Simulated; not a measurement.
# AlH3: atomisation energy, by script

How much energy holds AlH3 together? Wanted for AlH3: an atomisation energy.

All numbers are computed with the Python package of the program. Level of theory: PBE0+D4/def2-SVPD.

### Step 1. The structure

Bond lengths: Al1–H2 1.586 Å, Al1–H3 1.642 Å, Al1–H4 1.628 Å. Angles: H2–Al1–H3 119.6°, H2–Al1–H4 119.0°, H3–Al1–H4 120.9°.

The script holds or builds the structure itself.

### Step 2. The code

tae.py reads:

```python
"""Atomisation energy of AlH3 at the given geometry."""

from collections import Counter
from dataclasses import dataclass

import dft as az


@dataclass
class Settings:
    basis: str = "def2-SVPD"
    xc: str = "pbe0"
    dispersion: str = "d4"


opts = Settings()


def energy(molecule, charge=0, unpaired=0):
    calc = (
        molecule.calculation()
        .basis(gaussian=opts.basis)
        .functional(opts.xc, dispersion=opts.dispersion)
    )
    if charge:
        calc = calc.charge(charge)
    if unpaired:
        calc = calc.spin("collinear", total=unpaired)
    return calc.run(threads=1, pin="off").report["free_energy_ev"]

GEOMETRY = """
Al    0.04390   -0.05600    0.00940
H     0.63090    0.68990    1.28020
H    -1.39430   -0.84040    0.12150
H     0.77500    0.14620   -1.43140
"""

alh3 = az.Crystal.molecule()
for line in GEOMETRY.strip().splitlines():
    symbol, *xyz = line.split()
    alh3 = alh3.atom(symbol, [float(v) for v in xyz])

# unpaired electrons of the ground-state atoms
unpaired = {"Al": 1, "H": 1}
counts = Counter(site.symbol for site in alh3.cartesian_sites)
atom_energy = {s: energy(az.Crystal.molecule().atom(s, (0, 0, 0)), 0, unpaired[s]) for s in counts}
whole = energy(alh3, 0, 0)
for s, e in atom_energy.items():
    print(f"{s:2s} x{counts[s]}  {e:14.5f} eV")
print(f"AlH3: {whole:.5f} eV")
split = sum(counts[s] * e for s, e in atom_energy.items()) - whole
print(f"atomisation energy (no zero-point term): {split:.3f} eV, {split / sum(counts.values()):.3f} eV an atom")
```

### Step 3. The input behind the calls

The package turns the script's settings into the engine's input (first run):

```yaml
crystal:
  periodic: [false, false, false]
  atoms:
    - { symbol: Al, position_ang: [0.0, 0.0, 0.0] }
basis:
  gaussian:
    orbitals: def2-SVPD
hamiltonian:
  xc: pbe0
  dispersion: d4
magnetization:
  spin_polarized: true
  initial_magnetization: 1.0
```

### Step 4. Launch

Started as:

```sh
> python tae.py
```

What it wrote:

```text
Al x1     -6589.65067 eV
H  x3       -13.61361 eV
AlH3: -6639.39991 eV
atomisation energy (no zero-point term): 8.908 eV, 2.227 eV an atom
```

Wall time 1 s (1 thread of Arm Neoverse V2, shared host); peak memory 0.14 GiB.

### Step 5. What changed from run to run

The engine's inputs for the other runs:

Run 2, against run 1:

```diff
@@ -4 +4 @@
-    - { symbol: Al, position_ang: [0.0, 0.0, 0.0] }
+    - { symbol: H, position_ang: [0.0, 0.0, 0.0] }
```

Run 3, against run 1:

```diff
@@ -4 +4,4 @@
-    - { symbol: Al, position_ang: [0.0, 0.0, 0.0] }
+    - { symbol: Al, position_ang: [0.0439, -0.056, 0.0094] }
+    - { symbol: H, position_ang: [0.6309, 0.6899, 1.2802] }
+    - { symbol: H, position_ang: [-1.3943, -0.8404, 0.1215] }
+    - { symbol: H, position_ang: [0.775, 0.1462, -1.4314] }
@@ -11,3 +13,0 @@
-magnetization:
-  spin_polarized: true
-  initial_magnetization: 1.0
```

Lines on the test bed's own set-up are left out of the output.

### Step 6. The runs side by side

One row for each of the 3 runs:

```tsv
run	system	unpaired or total moment	energy (eV)	<S²>	SCF cycles	CPU time (s)
1	Al	1	-6589.6507	0.76	11	0.22
2	H	1	-13.6136	0.75	7	0.03
3	AlH3	not set	-6639.3999	0.00	11	0.39
```

Totals carry meaning only in balanced differences at one level of theory.

### Step 7. Results

| quantity | value |
| --- | --- |
| atomisation energy, no zero point | 8.908 eV |
| runs compared | 3 |

Zero-point motion and spin-orbit terms of the atoms are left out, and both would lower it. 8.908 eV from the electronic energies, without the zero-point term. The geometry is a force-field or estimated start, not a minimum of this method, and the basis set is short of its limit. All parts are taken at fixed geometry, without zero-point energy.
